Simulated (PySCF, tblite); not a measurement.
# CH₁₄GeN₂Si₃, a small molecule taken as a stand-in for a surface group: NMR shifts, core binding energies and electronic excitations, part 2 of 2

tblite 0.8.0 and PySCF 2.14.0. Atoms count from 0, parts from 1.

## 5. Core holes by ΔSCF: SCAN, X2C

What the job is given:

```
{"job": {"kind": "xps", "holes": 5}, "charge": 0, "multiplicity": 1}
Ge    -0.245342     0.325910    -0.355297
Si    -1.415569     2.091169     0.748530
N      1.541101     0.394965     0.121194
Si     2.196460     0.769070     1.679492
N     -1.064611    -1.240860     0.196621
Si    -0.736865    -2.852535    -0.358666
C     -0.290221     0.394555    -2.297642
H     -0.584313     3.331429     0.802870
H     -2.672158     2.386340    -0.008526
H     -1.791531     1.685658     2.138215
H      2.172900     0.000650    -0.571245
H      2.674958    -0.422619     2.454353
H      1.093193     1.411894     2.460716
H      3.349759     1.719424     1.589521
H     -1.471440    -1.171326     1.126207
H      0.310857    -3.582811     0.429383
H     -1.974826    -3.692838    -0.321279
H     -0.252468    -2.752882    -1.769278
H     -1.325169     0.303783    -2.655731
H      0.301091    -0.426122    -2.729684
H      0.127351     1.350604    -2.644491
```

Level: delta-SCF UKS SCAN, pcX-2 on the ionised atom, pcseg-1 elsewhere, spin-free X2C.

The program printed:

```text
ground state, core basis on atom 1 (Si), 235 functions
  cycle   1  E = -3120.08476830  |g| = 7.40e-01
  cycle   2  E = -3119.84286356  |g| = 1.21e+00
  cycle   3  E = -3120.20446034  |g| = 1.47e-01
  cycle   4  E = -3120.21010471  |g| = 5.52e-02
  cycle   5  E = -3120.21093984  |g| = 1.27e-02
  cycle   6  E = -3120.21098787  |g| = 4.46e-03
  cycle   7  E = -3120.21099155  |g| = 1.59e-03
  cycle   8  E = -3120.21099259  |g| = 1.08e-03
  cycle   9  E = -3120.21099250  |g| = 1.45e-04
  E(ground) = -3120.40687475 Eh
hole in Si 2p of atom 1
  cycle   1  E = -3115.94035576  |g| = 1.23e+00
  cycle   2  E = -3112.38926283  |g| = 2.14e+00
  cycle   3  E = -3115.83688329  |g| = 8.29e-01
  cycle   4  E = -3116.24605882  |g| = 2.28e-01
  cycle   5  E = -3116.26830268  |g| = 1.46e-01
  cycle   6  E = -3116.27925039  |g| = 3.50e-02
  cycle   7  E = -3116.27986910  |g| = 1.59e-02
  cycle   8  E = -3116.27999211  |g| = 6.05e-03
  cycle   9  E = -3116.28000542  |g| = 2.92e-03
  cycle  10  E = -3116.28001057  |g| = 5.19e-04
  cycle  11  E = -3116.28001079  |g| = 1.96e-04
  E(ion) = -3116.48691556 Eh   <S^2> = 0.7528   hole on atom = 1.002   binding energy = 106.668 eV
  2p3/2 = 106.463 eV   2p1/2 = 107.086 eV
ground state, core basis on atom 2 (N), 224 functions
  cycle   1  E = -3120.13554881  |g| = 7.43e-02
  cycle   2  E = -3120.13556305  |g| = 1.99e-02
  cycle   3  E = -3120.13557326  |g| = 2.05e-02
  cycle   4  E = -3120.13569796  |g| = 5.54e-03
  cycle   5  E = -3120.13570428  |g| = 8.80e-04
  cycle   6  E = -3120.13570796  |g| = 2.25e-04
  E(ground) = -3120.37140293 Eh
hole in N 1s of atom 2
  cycle   1  E = -3104.56925021  |g| = 1.87e+00
  cycle   2  E = -3102.92693162  |g| = 2.45e+00
  cycle   3  E = -3105.09617410  |g| = 6.41e-01
  cycle   4  E = -3105.13457604  |g| = 5.74e-01
  cycle   5  E = -3105.29518775  |g| = 1.44e-01
  cycle   6  E = -3105.30490355  |g| = 3.02e-02
  cycle   7  E = -3105.30535430  |g| = 1.33e-02
  cycle   8  E = -3105.30545591  |g| = 3.87e-03
  cycle   9  E = -3105.30546933  |g| = 1.60e-03
  cycle  10  E = -3105.30546937  |g| = 5.23e-04
  cycle  11  E = -3105.30547008  |g| = 2.34e-04
  E(ion) = -3105.54016001 Eh   <S^2> = 0.7670   hole on atom = 1.000   binding energy = 403.579 eV
ground state, core basis on atom 3 (Si), 235 functions
  cycle   1  E = -3120.21689586  |g| = 2.88e-01
  cycle   2  E = -3120.21698739  |g| = 4.06e-02
  cycle   3  E = -3120.21700498  |g| = 2.93e-02
  cycle   4  E = -3120.21710482  |g| = 8.10e-03
  cycle   5  E = -3120.21712142  |g| = 1.70e-03
  cycle   6  E = -3120.21712244  |g| = 2.86e-04
  E(ground) = -3120.41305037 Eh
hole in Si 2p of atom 3
  cycle   1  E = -3115.94974538  |g| = 1.23e+00
  cycle   2  E = -3114.46516998  |g| = 1.59e+00
  cycle   3  E = -3115.83437802  |g| = 8.82e-01
  cycle   4  E = -3116.24599810  |g| = 1.98e-01
  cycle   5  E = -3116.26503515  |g| = 1.57e-01
  cycle   6  E = -3116.27518730  |g| = 6.28e-02
  cycle   7  E = -3116.27711292  |g| = 1.49e-02
  cycle   8  E = -3116.27721719  |g| = 5.00e-03
  cycle   9  E = -3116.27722684  |g| = 1.41e-03
  cycle  10  E = -3116.27722955  |g| = 3.55e-04
  E(ion) = -3116.48453454 Eh   <S^2> = 0.7519   hole on atom = 1.003   binding energy = 106.900 eV
  2p3/2 = 106.676 eV   2p1/2 = 107.299 eV
ground state, core basis on atom 4 (N), 224 functions
  cycle   1  E = -3120.13557569  |g| = 7.48e-02
  cycle   2  E = -3120.13563186  |g| = 1.92e-02
  cycle   3  E = -3120.13566599  |g| = 1.74e-02
  cycle   4  E = -3120.13573317  |g| = 5.26e-03
  cycle   5  E = -3120.13573861  |g| = 5.63e-04
  cycle   6  E = -3120.13574156  |g| = 1.78e-04
  E(ground) = -3120.37136283 Eh
hole in N 1s of atom 4
  cycle   1  E = -3104.56960199  |g| = 1.87e+00
  cycle   2  E = -3102.87113525  |g| = 2.47e+00
  cycle   3  E = -3105.09886818  |g| = 6.33e-01
  cycle   4  E = -3105.13754566  |g| = 5.70e-01
  cycle   5  E = -3105.29528371  |g| = 1.47e-01
  cycle   6  E = -3105.30539298  |g| = 3.24e-02
  cycle   7  E = -3105.30593146  |g| = 1.41e-02
  cycle   8  E = -3105.30603976  |g| = 3.78e-03
  cycle   9  E = -3105.30604950  |g| = 1.52e-03
  cycle  10  E = -3105.30605042  |g| = 5.40e-04
  cycle  11  E = -3105.30605227  |g| = 2.24e-04
  E(ion) = -3105.54017276 Eh   <S^2> = 0.7673   hole on atom = 1.000   binding energy = 403.577 eV
ground state, core basis on atom 6 (C), 224 functions
  cycle   1  E = -3120.12043464  |g| = 5.82e-02
  cycle   2  E = -3120.12034429  |g| = 2.82e-02
  cycle   3  E = -3120.12032117  |g| = 2.98e-02
  cycle   4  E = -3120.12052900  |g| = 6.08e-03
  cycle   5  E = -3120.12053846  |g| = 8.36e-04
  cycle   6  E = -3120.12054011  |g| = 1.94e-04
  E(ground) = -3120.35755817 Eh
hole in C 1s of atom 6
  cycle   1  E = -3108.87429615  |g| = 1.51e+00
  cycle   2  E = -3108.04642529  |g| = 1.88e+00
  cycle   3  E = -3109.39066021  |g| = 3.76e-01
  cycle   4  E = -3109.42398919  |g| = 2.61e-01
  cycle   5  E = -3109.45560577  |g| = 6.96e-02
  cycle   6  E = -3109.45765474  |g| = 1.62e-02
  cycle   7  E = -3109.45778236  |g| = 8.59e-03
  cycle   8  E = -3109.45780904  |g| = 5.40e-03
  cycle   9  E = -3109.45782407  |g| = 1.27e-03
  cycle  10  E = -3109.45782474  |g| = 6.72e-04
  cycle  11  E = -3109.45782520  |g| = 1.88e-04
  E(ion) = -3109.69383620 Eh   <S^2> = 0.7677   hole on atom = 1.000   binding energy = 290.175 eV
```

Wall time 1.8 min (1 thread of Arm Neoverse V2, shared host); peak memory 1.1 GiB.

Binding energies by hole, beside the orbital energy of the ground state; the difference holds orbital relaxation and, for a density functional, its self-interaction error:

```csv
hole,stands for,environment,ΔSCF (eV; 2p as the shell's mean),−ε (eV),⟨S²⟩
Si2p on Si1,Si1,"silicon bonded to Ge, 3 H",106.67,96.3,0.753
N1s on N2,N2,"nitrogen bonded to Ge, Si, H",403.58,385.4,0.767
Si2p on Si3,Si3,"silicon bonded to N, 3 H",106.88,96.2,0.752
N1s on N4,N4,"nitrogen bonded to Ge, Si, H",403.58,385.4,0.767
C1s on C6,C6,"carbon bonded to Ge, 3 H",290.17,273.7,0.768
```

With the spin-orbit splitting: Si1 2p3/2 106.46, 2p1/2 107.09 eV; Si3 2p3/2 106.68, 2p1/2 107.30 eV. The table gives each 2p level as the mean over the whole 2p shell (two parts 2p3/2, one part 2p1/2), which differs a little from the single hole in the log.

## 6. TDDFT and polarisability: CAM-B3LYP/def2-SVPD

The job, as its differences from that of step 5:

```diff
@@ -1,2 +1,2 @@
-{"job": {"kind": "xps", "holes": 5}, "charge": 0, "multiplicity": 1}
+{"job": {"kind": "uv", "xc": "CAM-B3LYP", "basis": "def2-SVPD", "nstates": 6, "ntriplets": 2, "ip": true}, "charge": 0, "multiplicity": 1}
 Ge    -0.245342     0.325910    -0.355297
```

Method: TDDFT CAM-B3LYP/def2-SVPD, vertical, gas phase, core orbitals frozen in the response.

The program printed:

```text
coarse grid: 76680 points
cycle   1  E = -3100.9070480491  dE = -5.802e-01  |g| = 7.056e-01  |ddm| = 5.858e+00
cycle   2  E = -3100.8822924033  dE =  2.476e-02  |g| = 8.120e-01  |ddm| = 1.945e+00
cycle   3  E = -3101.0023849225  dE = -1.201e-01  |g| = 6.745e-02  |ddm| = 1.000e+00
cycle   4  E = -3101.0033181368  dE = -9.332e-04  |g| = 3.997e-02  |ddm| = 1.628e-01
cycle   5  E = -3101.0036340939  dE = -3.160e-04  |g| = 4.521e-03  |ddm| = 5.494e-02
cycle   6  E = -3101.0036396013  dE = -5.507e-06  |g| = 8.674e-04  |ddm| = 1.549e-02
final grid: 157216 points
cycle   7  E = -3101.0035917915  dE = -2.382e-07  |g| = 7.085e-04  |ddm| = 6.274e-03
cycle   8  E = -3101.0035917826  dE =  8.922e-09  |g| = 7.759e-04  |ddm| = 2.346e-03
cycle   9  E = -3101.0035919071  dE = -1.245e-07  |g| = 1.088e-04  |ddm| = 9.176e-04
cycle  10  E = -3101.0035919099  dE = -2.790e-09  |g| = 2.388e-05  |ddm| = 1.755e-04
cycle  11  E = -3101.0035919101  dE = -2.228e-10  |g| = 1.027e-05  |ddm| = 1.135e-04
converged SCF energy = -3101.0035919101

Static polarisability (au): isotropic 141.716, principal 128.719 142.716 153.712

Singlet excitations
state   eV       nm        f      main configurations
  1   6.0580    204.7   0.01260   H->L 0.68, H->L+1 0.12
  2   6.2905    197.1   0.02803   H-1->L 0.30, H->L+1 0.24, H->L+2 0.24
  3   6.8447    181.1   0.00678   H->L+2 0.34, H->L+1 0.24, H->L+3 0.17
  4   6.9657    178.0   0.00355   H-1->L 0.35, H->L+2 0.20, H->L+1 0.12
  5   7.0814    175.1   0.01258   H->L+3 0.19, H-1->L+2 0.16, H->L+1 0.14
  6   7.1687    173.0   0.03979   H-1->L+1 0.47, H->L+3 0.10

Triplet excitations (Tamm-Dancoff, eV): 5.6875 5.9067
Vertical ionisation energy (delta-SCF) = 8.9086 eV
```

Wall time 10 min (1 thread of Arm Neoverse V2, shared host); peak memory 2 GiB.

Frontier orbitals and where they lie:

```csv
orbital,eV,atoms
HOMO−3,-10.54,"C6 17 %, Ge0 12 %, Si5 10 %"
HOMO−2,-9.46,"Ge0 23 %, Si1 22 %, C6 15 %"
HOMO−1,-8.92,"N4 30 %, N2 19 %, Ge0 11 %"
HOMO,-8.44,"N2 36 %, N4 30 %, Si3 7 %"
LUMO,0.70,"Si3 14 %, Si5 13 %, Ge0 11 %"
LUMO+1,1.04,"Si1 25 %, Si3 12 %, Ge0 10 %"
LUMO+2,1.13,"Si1 22 %, Ge0 13 %, Si5 8 %"
```

With each of the 6 states as a Gaussian band of 0.4 eV half-width at 1/e, the curve within the window shown has maxima at 198 nm (ε 1,600), 174 nm (ε 2,400) L/(mol cm). Beyond the last state computed it falls off for lack of states. The curve at chosen wavelengths:

```json
{"nm": "166", "ε (L/mol/cm)": "1171"}
{"nm": "168", "ε (L/mol/cm)": "1607"}
{"nm": "171", "ε (L/mol/cm)": "2160"}
{"nm": "173", "ε (L/mol/cm)": "2363"}
{"nm": "176", "ε (L/mol/cm)": "2354"}
{"nm": "178", "ε (L/mol/cm)": "2175"}
{"nm": "181", "ε (L/mol/cm)": "1795"}
{"nm": "183", "ε (L/mol/cm)": "1558"}
{"nm": "186", "ε (L/mol/cm)": "1332"}
{"nm": "188", "ε (L/mol/cm)": "1289"}
{"nm": "190", "ε (L/mol/cm)": "1317"}
{"nm": "193", "ε (L/mol/cm)": "1435"}
{"nm": "195", "ε (L/mol/cm)": "1516"}
{"nm": "198", "ε (L/mol/cm)": "1579"}
{"nm": "200", "ε (L/mol/cm)": "1560"}
{"nm": "203", "ε (L/mol/cm)": "1436"}
{"nm": "205", "ε (L/mol/cm)": "1303"}
{"nm": "207", "ε (L/mol/cm)": "1143"}
{"nm": "210", "ε (L/mol/cm)": "887"}
{"nm": "212", "ε (L/mol/cm)": "722"}
{"nm": "215", "ε (L/mol/cm)": "504"}
{"nm": "217", "ε (L/mol/cm)": "385"}
{"nm": "220", "ε (L/mol/cm)": "245"}
{"nm": "222", "ε (L/mol/cm)": "176"}
{"nm": "225", "ε (L/mol/cm)": "104"}
{"nm": "227", "ε (L/mol/cm)": "71"}
```

Further results of this job:

```csv
property,computed
dipole moment (D),0.83
polarisability (Å³),21.00
HOMO–LUMO gap (eV),9.13
−ε(HOMO) (eV),8.44
```

## 7. What came out

What follows sums up all 2 parts.

```
                                                     quantity                                                                                     value
                                                  point group                                                                                        C1
                         rotational constants (main isotopes)                                                                      1.11, 0.76, 0.60 GHz
                  $^{13}$C shifts against TMS (PBE0/pcSseg-1)                                                                                   0.7 ppm
                   $^{1}$H shifts against TMS (PBE0/pcSseg-1)  4.80, 4.74, 4.73, 4.67, 4.54, 4.51, 3.71, 3.67, 3.55, 0.99, 0.35, 0.26, -0.11, -0.19 ppm
               $^{73}$Ge shifts against GeMe4 (PBE0/pcSseg-1)                                                                                    38 ppm
                 $^{29}$Si shifts against TMS (PBE0/pcSseg-1)                                                                   -52.9, -58.9, -99.3 ppm
                  $^{15}$N shifts against NH3 (PBE0/pcSseg-1)                                                                            33.2, 31.6 ppm
Si2p binding energies, SCAN/pcX-2 (standing for 2 of 3 atoms)                                                                 Si3 106.88, Si1 106.67 eV
                             N1s binding energies, SCAN/pcX-2                                                                   N2 403.58, N4 403.58 eV
                             C1s binding energies, SCAN/pcX-2                                                                              C6 290.17 eV
                         lowest singlet (CAM-B3LYP/def2-SVPD)                                                               6.06 eV (205 nm), f = 0.013
                     brightest single state of those computed                                                               state 6, 7.17 eV, f = 0.040
                                               lowest triplet                                                                                   5.69 eV
                            vertical ionisation energy (ΔSCF)                                                                                   8.91 eV
```

**Reading.** Relaxing lowered the energy by 0.320 eV in 15 steps; the close pair that moved most is Si3–H13, from 1.417 to 1.497 Å (PBE0/def2-SVP). At PBE0/pcSseg-1: Shielding is most anisotropic at Ge0 (span 146 ppm, paramagnetic term -1468 ppm). The Si2p levels kept as sound span 0.21 eV, from Si1 (silicon bonded to Ge, 3 H) up to Si3 (silicon bonded to N, 3 H). Only 2 of the 3 Si atoms are covered by sound results. The N1s levels computed lie within 0.00 eV of one another, too close to rank. The lowest singlet, at 6.06 eV, is HOMO→LUMO 0.68, HOMO→LUMO+1 0.12 and is weak; of the 6 states computed, the strongest absorption comes from state 6 at 7.17 eV (the last computed, so partners may be missing). The lowest triplet lies 0.37 eV below the lowest singlet (triplets in Tamm-Dancoff, singlets in full TDDFT). The orbital energy would give 8.44 eV for ionisation, ΔSCF gives 8.91 eV. Spin-orbit coupling is left out, which matters for shieldings and couplings at and beside the heavy atoms. A capped cluster stands for the solid here, so long-range fields and strain are missing, and bands or shifts of the capping hydrogens have no counterpart in it.
